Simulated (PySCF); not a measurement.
# GeTe (SMILES [Ge][Te]): HF-D3(BJ)/def2-mTZVP (density fitting, core potential)

We compute a geometry optimisation of GeTe. 

Program for the calculation: PySCF 2.14.0.

8 further runs of the same task are left out: 2 for a known fault of the program, 2 that didn't finish, 4 set aside as unsound or not needed.

### Step 1. The system as given

GeTe has 2 atoms, charge 0, and is taken as a singlet. As SMILES, `[Ge][Te]`. All atoms were displaced at random from a relaxed shape. The run starts from this shape.

Bond lengths: Ge1–Te2 2.225 Å.

### Step 2. A structure relaxation at HF-D3(BJ)/def2-mTZVP (density fitting, core potential)

File geometry.xyz:

```xyz
2

Ge    -0.118858    -0.011596     0.179799
Te    -0.022151     0.065437     2.401471
```

File run.py:

```python
from pyscf import gto, scf
from pyscf import df
from pyscf.geomopt.geometric_solver import kernel as optimise

mol = gto.M(
    atom='geometry.xyz',
    basis='def2-mtzvp',
    ecp={'Te': 'def2-svp'},
    verbose=3,
    max_memory=1860,
    charge=0,
)

myscf = scf.RHF(mol)
myscf = myscf.density_fit(auxbasis=df.aug_etb(mol, beta=2.0))
myscf.diis_start_cycle = 5
myscf.damp = 0.2
myscf.disp = 'd3bj'
myscf.diis_space = 4
converged, mol_eq = optimise(myscf, maxsteps=100, convergence_set='NWCHEM_LOOSE')
print('converged:', converged)
print(mol_eq.tostring())

myscf.reset(mol_eq)
mol = mol_eq
myscf.kernel()
e_final = myscf.e_tot
print(f'total energy: {e_final:.8f} hartree')
dip = myscf.dip_moment()
pop, q = myscf.mulliken_pop()
```

Command:

```sh
$ OMP_NUM_THREADS=1 python run.py
```

The log of the run:

```text
convergence_set           NWCHEM_LOOSE
maxiter                   100
----------------------------------------------------------
Custom engine selected.
Bonds will be generated from interatomic distances less than 1.20 times sum of covalent radii
6 internal coordinates being used (instead of 6 Cartesians)
Internal coordinate system (atoms numbered from 1):
Distance 1-2
Translation-X 1-2
Translation-Y 1-2
Translation-Z 1-2
Rotation-A 1-2
Rotation-B 1-2
Rotation-C 1-2
> ===== Optimization Info: ====
> Job type: Energy minimization
> Maximum number of optimization cycles: 100
> Initial / maximum trust radius (Angstrom): 0.100 / 0.300
> Convergence Criteria:
> Will converge when all 5 criteria are reached:
>  |Delta-E| < 1.00e-06
>  RMS-Grad  < 3.00e-03
>  Max-Grad  < 4.50e-03
>  RMS-Disp  < 3.60e-03
>  Max-Disp  < 5.40e-03
> === End Optimization Info ===

Geometry optimization cycle 1
Cartesian coordinates (Angstrom)
 Atom        New coordinates             dX        dY        dZ
  Ge  -0.118858  -0.011596   0.179799    0.000000  0.000000  0.000000
  Te  -0.022151   0.065437   2.401471    0.000000  0.000000  0.000000

WARN: Mole.unit (angstrom) is changed to Bohr

converged SCF energy = -2342.41310310214
[... 6 lines left out ...]
Step    0 : Gradient = 5.280e-02/5.280e-02 (rms/max) Energy = -2342.4131031021
[... 7 lines left out ...]
converged SCF energy = -2342.4166228063
[... 14 lines left out ...]
converged SCF energy = -2342.41779194915
[... 14 lines left out ...]
converged SCF energy = -2342.41783244187
[... 14 lines left out ...]
converged SCF energy = -2342.41783294019
[... 8 lines left out ...]
Converged! =D
[... 1 line left out ...]
converged: True
[... 2 lines left out ...]
converged SCF energy = -2342.41783294026
total energy: -2342.41783294 hartree
Dipole moment(X, Y, Z, Debye): -0.07895, -0.06289, -1.81371
[... 36 lines left out ...]
pop of  0 Ge 5dx2-y2      0.00470
pop of  1 Te 4s           0.28315
pop of  1 Te 5s          -0.83649
pop of  1 Te 6s           1.55588
pop of  1 Te 7s           0.99787
pop of  1 Te 8s           1.04559
pop of  1 Te 9s           0.86323
pop of  1 Te 4px         -0.16945
pop of  1 Te 4py         -0.16945
pop of  1 Te 4pz         -0.16985
pop of  1 Te 5px          2.15592
pop of  1 Te 5py          2.15592
pop of  1 Te 5pz          2.15651
pop of  1 Te 6px          0.35308
pop of  1 Te 6py          0.35306
pop of  1 Te 6pz          0.38191
pop of  1 Te 7px          0.81999
pop of  1 Te 7py          0.82004
pop of  1 Te 7pz          0.74147
pop of  1 Te 8px          0.40086
pop of  1 Te 8py          0.40103
pop of  1 Te 8pz          0.15788
pop of  1 Te 4dxy         1.81714
pop of  1 Te 4dyz         1.81503
pop of  1 Te 4dz^2        1.81387
pop of  1 Te 4dxz         1.81503
pop of  1 Te 4dx2-y2      1.81714
pop of  1 Te 5dxy         0.17791
pop of  1 Te 5dyz         0.18191
pop of  1 Te 5dz^2        0.18805
pop of  1 Te 5dxz         0.18192
pop of  1 Te 5dx2-y2      0.17791
pop of  1 Te 6dxy         0.00508
pop of  1 Te 6dyz         0.02986
pop of  1 Te 6dz^2        0.01545
pop of  1 Te 6dxz         0.02983
pop of  1 Te 6dx2-y2      0.00508
 ** Mulliken atomic charges  **
charge of    0Ge =      0.36935
charge of    1Te =     -0.36935
```

It took 11 s on 1 thread of Arm Neoverse V1, shared host; peak memory 0.21 GiB.

The path in brief:

| step | energy from the first frame kept (eV) | largest force (eV/Å) |
| --- | --- | --- |
| 0 | 0.0000 | 2.7151 |
| 1 | -0.0958 | 1.1304 |
| 2 | -0.1276 | 0.2201 |
| 3 | -0.1287 | 0.0246 |
| 4 | -0.1287 | 0.0005 |

After the run. Bond lengths: Ge1–Te2 2.326 Å.

### Step 3. Outcome

At HF-D3(BJ)/def2-mTZVP (density fitting, core potential):

| quantity | value |
| --- | --- |
| total energy at the end | -2342.41783 Eh |
| dipole moment | 1.82 D |
| HOMO energy | -8.89 eV |
| LUMO energy | 0.21 eV |
| HOMO–LUMO gap | 9.11 eV |
| bond length | 2.326 Å |
| dispersion energy | -50.82 kJ/mol |

In words: At the final geometry: Bond lengths: Ge1–Te2 2.326 Å. The optimisation took 4 steps and changed the energy by -0.129 eV.
